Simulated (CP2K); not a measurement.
**CH6Al2O2 (SMILES [CH3][Al]([OH])[O][AlH2]) at GFN0-xTB**

What is the energy difference between two shapes of CH6Al2O2 at GFN0-xTB? 

The calculation is run with CP2K 2026.2.

4 further runs of the same task are left out: 3 that didn't finish, 1 set aside as unsound or not needed.

## (1) The structure to begin with

CH6Al2O2 has 11 atoms, charge 0, and is taken as a singlet. As SMILES, `[CH3][Al]([OH])[O][AlH2]`. Geometry: a GFN2-xTB relaxation, a rough one for these elements and not checked as a minimum. This is one conformer, not always the lowest.

Bond lengths: C1–Al2 1.986 Å, Al2–O3 1.642 Å, Al2–O4 1.711 Å, O4–Al5 1.667 Å, C1–H6 1.090 Å, C1–H7 1.088 Å, C1–H8 1.089 Å, O3–H9 0.946 Å, Al5–H10 1.537 Å, Al5–H11 1.536 Å. Some angles: C1–Al2–O3 122.1°, C1–Al2–O4 117.3°, O3–Al2–O4 120.7°, Al2–O4–Al5 177.1°, Al2–C1–H6 110.5°, Al2–C1–H7 110.4°, Al2–C1–H8 112.1°, Al2–O3–H9 172.1°, O4–Al5–H10 119.0°, O4–Al5–H11 120.1°.

## (2) A single-point energy at GFN0-xTB

Input file calc.inp:

```
&FORCE_EVAL
  METHOD QUICKSTEP
  &DFT
    # Quickstep
    &QS
      METHOD XTB
      EPS_DEFAULT 1.0E-10
      &XTB
        GFN_TYPE 0
        CHECK_ATOMIC_CHARGES F
      &END XTB
    &END QS
    &POISSON
      PERIODIC NONE
      POISSON_SOLVER ANALYTIC
    &END POISSON
    &SCF
      SCF_GUESS ATOMIC
      EPS_SCF 1.0E-07
      MAX_SCF 150
      ADDED_MOS 4
      &DIAGONALIZATION
        ALGORITHM STANDARD
      &END DIAGONALIZATION
      &MIXING
        METHOD DIRECT_P_MIXING
        ALPHA 0.4
      &END MIXING
    &END SCF
    # extra output
    &PRINT
      &MOMENTS
        PERIODIC F
        REFERENCE COM
        MAX_MOMENT 1
      &END MOMENTS
      &MO ON
        ENERGIES T
        OCCUPATION_NUMBERS T
        NDIGITS 6
        &EACH
          QS_SCF 0
        &END EACH
        ADD_LAST NUMERIC
      &END MO
      &HIRSHFELD OFF
      &END HIRSHFELD
    &END PRINT
  &END DFT
  &SUBSYS
    # box in angstrom
    &CELL
      ABC 16.7 16.7 16.8
      PERIODIC NONE
    &END CELL
    &COORD
      UNIT bohr
      C     -3.1142687     1.0527286     2.0574960
      Al     0.4428573     1.0985356     0.8607891
      O      2.5013927     3.1778201     1.8913513
      O      1.2892090    -1.1024473    -1.3518912
      Al     1.9628018    -3.2522376    -3.5531198
      H     -4.1961936     2.5558735     1.1580431
      H     -3.1936183     1.3879282     4.0853044
      H     -4.0498154    -0.7313618     1.6378067
      H      3.8477658     4.2690236     2.3307315
      H     -0.2165248    -4.5212453    -4.9929210
      H      4.7263940    -3.9346177    -4.1235903
    &END COORD
    &TOPOLOGY
      &CENTER_COORDINATES
      &END CENTER_COORDINATES
    &END TOPOLOGY
  &END SUBSYS
&END FORCE_EVAL
&GLOBAL
  PROJECT calc
  RUN_TYPE ENERGY
  PRINT_LEVEL MEDIUM
&END GLOBAL
```

Launch:

```bash
$ OMP_NUM_THREADS=1 cp2k.psmp -i calc.inp > calc.out 2>&1
```

Log:

```text
CP2K| version string:                                       CP2K version 2026.2
[...]
 GLOBAL| Method name                                                        CP2K
[...]
 GLOBAL| Run type                                                         ENERGY
[...]
                             - Atoms:                                         11
[...]
                             - Spherical basis functions:                     42
[...]
 Number of electrons:                                                         28
[...]
 TB_DIPOLE| Moment [Debye]          0.95384457       0.57808805       0.20786341
 TB_DIPOLE| Derivative [a.u.]       0.00000000       0.00000000       0.00000000
[...]
 ENERGY| Total FORCE_EVAL ( QS ) energy [hartree]            -14.635297758456423
[...]
```

Run time: 0.42 s. Hardware: 1 thread of Arm Neoverse N1, shared host; peak memory 0.14 GiB.

## (3) The distorted shape

Input file run.inp:

```
&GLOBAL
    PROJECT_NAME run
    RUN_TYPE ENERGY
    PRINT_LEVEL MEDIUM
&END GLOBAL

&FORCE_EVAL
    METHOD QS
    &DFT
        &QS
            METHOD XTB
            EPS_DEFAULT 1.0E-10
            &XTB
                GFN_TYPE 0
                CHECK_ATOMIC_CHARGES F
            &END XTB
        &END QS
        &POISSON
            PERIODIC NONE
            POISSON_SOLVER ANALYTIC
        &END POISSON
        &SCF
            SCF_GUESS ATOMIC
            EPS_SCF 1.0E-07
            MAX_SCF 150
            ADDED_MOS 4
            &DIAGONALIZATION
                ALGORITHM STANDARD
            &END DIAGONALIZATION
            &MIXING
                METHOD DIRECT_P_MIXING
                ALPHA 0.4
            &END MIXING
        &END SCF
        &PRINT
            &MOMENTS
                PERIODIC F
                REFERENCE COM
                MAX_MOMENT 1
            &END MOMENTS
            &MO ON
                ENERGIES T
                OCCUPATION_NUMBERS T
                NDIGITS 6
                &EACH
                    QS_SCF 0
                &END EACH
                ADD_LAST NUMERIC
            &END MO
            &HIRSHFELD OFF
            &END HIRSHFELD
        &END PRINT
    &END DFT
    &SUBSYS
        &CELL
            ABC 16.8 16.7 16.8
            PERIODIC NONE
        &END CELL
        &COORD
            UNIT bohr
            C     -3.0724887     1.0853434     2.0549260
            Al     0.4900343     1.1325431     0.9278329
            O      2.5097736     3.2409238     1.8811392
            O      1.2983722    -1.1534038    -1.3897443
            Al     2.0389918    -3.2579086    -3.5417190
            H     -4.2421271     2.5943256     1.1888721
            H     -3.1421308     1.3954796     4.1174128
            H     -4.0792875    -0.7269663     1.6532741
            H      3.8096482     4.2899259     2.4163115
            H     -0.1159479    -4.5516699    -4.9318620
            H      4.7522096    -3.9857310    -4.1709903
        &END COORD
        &TOPOLOGY
            &CENTER_COORDINATES
            &END CENTER_COORDINATES
        &END TOPOLOGY
    &END SUBSYS
&END FORCE_EVAL
```

Launch:

```bash
$ OMP_NUM_THREADS=1 cp2k.psmp -i run.inp -o run.out
```

Log:

```text
CP2K| version string:                                       CP2K version 2026.2
[...]
 GLOBAL| Method name                                                        CP2K
[...]
 GLOBAL| Run type                                                         ENERGY
[...]
                             - Atoms:                                         11
[...]
                             - Spherical basis functions:                     42
[...]
 Number of electrons:                                                         28
[...]
 TB_DIPOLE| Moment [Debye]          0.98559254       1.20615617       0.98314588
 TB_DIPOLE| Derivative [a.u.]       0.00000000       0.00000000       0.00000000
[...]
 ENERGY| Total FORCE_EVAL ( QS ) energy [hartree]            -14.633968304838300
[...]
```

It took 0.42 s on 1 thread of Arm Neoverse N1, shared host; peak memory 0.14 GiB.

## (4) Results

Level: GFN0-xTB.

| quantity | value |
| --- | --- |
| first shape: total energy | -14.63530 Eh |
| first shape: dipole moment (from atomic charges alone) | 1.13 D |
| first shape: HOMO energy | -11.55 eV |
| first shape: LUMO energy | -6.92 eV |
| first shape: HOMO–LUMO gap | 4.63 eV |
| first shape: dispersion energy | -6.12 kJ/mol |
| distorted shape: total energy | -14.63397 Eh |
| distorted shape: dipole moment (from atomic charges alone) | 1.84 D |
| distorted shape: HOMO energy | -11.61 eV |
| distorted shape: LUMO energy | -6.97 eV |
| distorted shape: HOMO–LUMO gap | 4.64 eV |
| distorted shape: dispersion energy | -6.11 kJ/mol |
| energy change with the atoms displaced | 0.036 eV |

In words: With the atoms displaced the energy rises by 0.04 eV (0.8 kcal/mol). The first shape isn't relaxed at this level, so the change isn't measured from a minimum. The dipole (first shape) comes from point charges on the atoms alone, without atomic dipoles, so it is partial. The dipole (distorted shape) comes from point charges on the atoms alone, without atomic dipoles, so it is partial.
